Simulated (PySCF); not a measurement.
# InF (SMILES [F][In]) at SCS-MP2/def2-TZVPP (core potential)

What is the vertical singlet–triplet gap of InF at SCS-MP2/def2-TZVPP (core potential)? 

Program for the calculation: PySCF 2.14.0.

4 further runs of the same task are left out: 4 set aside as unsound or not needed. Runs told in other sessions of the task aren't counted.

## 1. The structure to begin with

InF: 2 atoms, total charge 0, spin state singlet. SMILES: `[F][In]`. Geometry: a GFN2-xTB relaxation, a rough one for these elements and not checked as a minimum.

Bond lengths: F1–In2 2.025 Å.

## 2. The energy at SCS-MP2/def2-TZVPP (core potential)

The input, mol.xyz:

```xyz
2
FIn
F      0.000000     0.000000     0.000000
In     0.000000     0.000000     2.025490
```

The input, calc.py:

```python
from pyscf import gto, scf, mp

molecule = gto.M(
    atom='mol.xyz',
    verbose=3,
    spin=0,
    basis='def2-tzvpp',
    ecp={'In': 'def2-svp'},
    max_memory=1860,
    charge=0,
)

myscf = scf.RHF(molecule)
myscf.conv_tol = 1e-10
myscf.kernel()
if not myscf.converged:
    myscf = myscf.newton().run(myscf.mo_coeff, myscf.mo_occ)

pt = mp.MP2(myscf, frozen=5).run()
e_tot = myscf.e_tot + 1.2 * pt.e_corr_os + pt.e_corr_ss / 3
print('Final energy', e_tot)
```

On the command line:

```console
OMP_NUM_THREADS=1 python calc.py
```

Standard output:

```text
converged SCF energy = -288.755286984702
E(RMP2) = -289.278511277334  E_corr = -0.523224292632136
E(SCS-RMP2) = -289.244461759677  E_corr = -0.48917477497491
Final energy -289.2444617596766
```

Run time: 1.4 s. Hardware: 1 thread of Arm Neoverse V2, shared host; peak memory 0.18 GiB.

## 3. The triplet, same level

mol.xyz, as its differences from that of step 2:

```diff
@@ -1,3 +1,3 @@
 2
-FIn
+
 F      0.000000     0.000000     0.000000
```

The input, calc.py:

```python
from pyscf import gto, scf, mp

mol = gto.Mole()
mol.atom = 'mol.xyz'
mol.verbose = 4
mol.charge = 0
mol.spin = 2
mol.basis = 'def2-tzvpp'
mol.ecp = {'In': 'def2-svp'}
mol.max_memory = 1860
mol.build()

mf = scf.UHF(mol)
mf.conv_tol = 1e-10
mf.kernel()
if not mf.converged:
    mf = mf.newton().run(mf.mo_coeff, mf.mo_occ)

pt = mp.MP2(mf, frozen=5).run()
energy = mf.e_tot + 1.2 * pt.e_corr_os + pt.e_corr_ss / 3
print(f'total energy: {energy:.8f} hartree')
```

On the command line:

```console
OMP_NUM_THREADS=1 python calc.py
```

Standard output:

```text
PySCF version 2.14.0

[INPUT] num. atoms = 2
[INPUT] num. electrons = 30
[INPUT] charge = 0
[INPUT] spin (= nelec alpha-beta = 2S) = 2
[INPUT] symmetry False subgroup None
[INPUT] Mole.unit = angstrom
[INPUT] Symbol           X                Y                Z      unit          X                Y                Z       unit  Magmom
[INPUT]  1 F      0.000000000000   0.000000000000   0.000000000000 AA    0.000000000000   0.000000000000   0.000000000000 Bohr   0.0
[INPUT]  2 In     0.000000000000   0.000000000000   2.025490000000 AA    0.000000000000   0.000000000000   3.827621368045 Bohr   0.0

nuclear repulsion = 49.3779247806111
number of shells = 27
number of NR pGTOs = 137
number of NR cGTOs = 81
basis = def2-tzvpp
ecp = {'In': 'def2-svp'}

[... 18 lines left out ...]
[... the frontier-level lines of each cycle are left out ...]
[... 3 lines left out ...]
[... 58 lines left out ...]
converged SCF energy = -288.651818640665  <S^2> = 2.0068738  2S+1 = 3.004579
[... 1 line left out ...]
******** <class 'pyscf.mp.ump2.UMP2'> ********
nocc = (np.int64(11), np.int64(9)), nmo = (76, 76)
frozen orbitals 5
E(UMP2) = -289.135031302877  E_corr = -0.483212662211718
E(SCS-UMP2) = -289.098341545153  E_corr = -0.446522904488357
E_corr(same-spin) = -0.153844950191197
E_corr(oppo-spin) = -0.329367712020521
total energy: -289.09834155 hartree
```

It took 2.2 s on 1 thread of Arm Neoverse V2, shared host; peak memory 0.18 GiB.

## 4. What came out

At SCS-MP2/def2-TZVPP (core potential), 5 core orbitals frozen:

```
                                                           quantity          value
                                              singlet: total energy  -289.24446 Eh
                      singlet: dipole moment (Hartree–Fock density)         3.52 D
                       singlet: HOMO energy (Hartree–Fock orbitals)       -9.63 eV
                       singlet: LUMO energy (Hartree–Fock orbitals)        0.51 eV
                     singlet: HOMO–LUMO gap (Hartree–Fock orbitals)       10.14 eV
               singlet: correlation energy (5 core orbitals frozen)     -489.2 mEh
                                              triplet: total energy  -289.09834 Eh
                      triplet: dipole moment (Hartree–Fock density)         3.82 D
triplet: HOMO energy (Hartree–Fock orbitals) (highest over α and β)       -6.59 eV
 triplet: LUMO energy (Hartree–Fock orbitals) (lowest over α and β)       -1.62 eV
               triplet: correlation energy (5 core orbitals frozen)     -446.5 mEh
                         triplet: ⟨S²⟩ of the reference determinant          2.007
                   vertical energy of the triplet above the singlet       3.976 eV
```

**Reading.** At this shape the triplet lies 3.98 eV (92 kcal/mol) above the singlet.
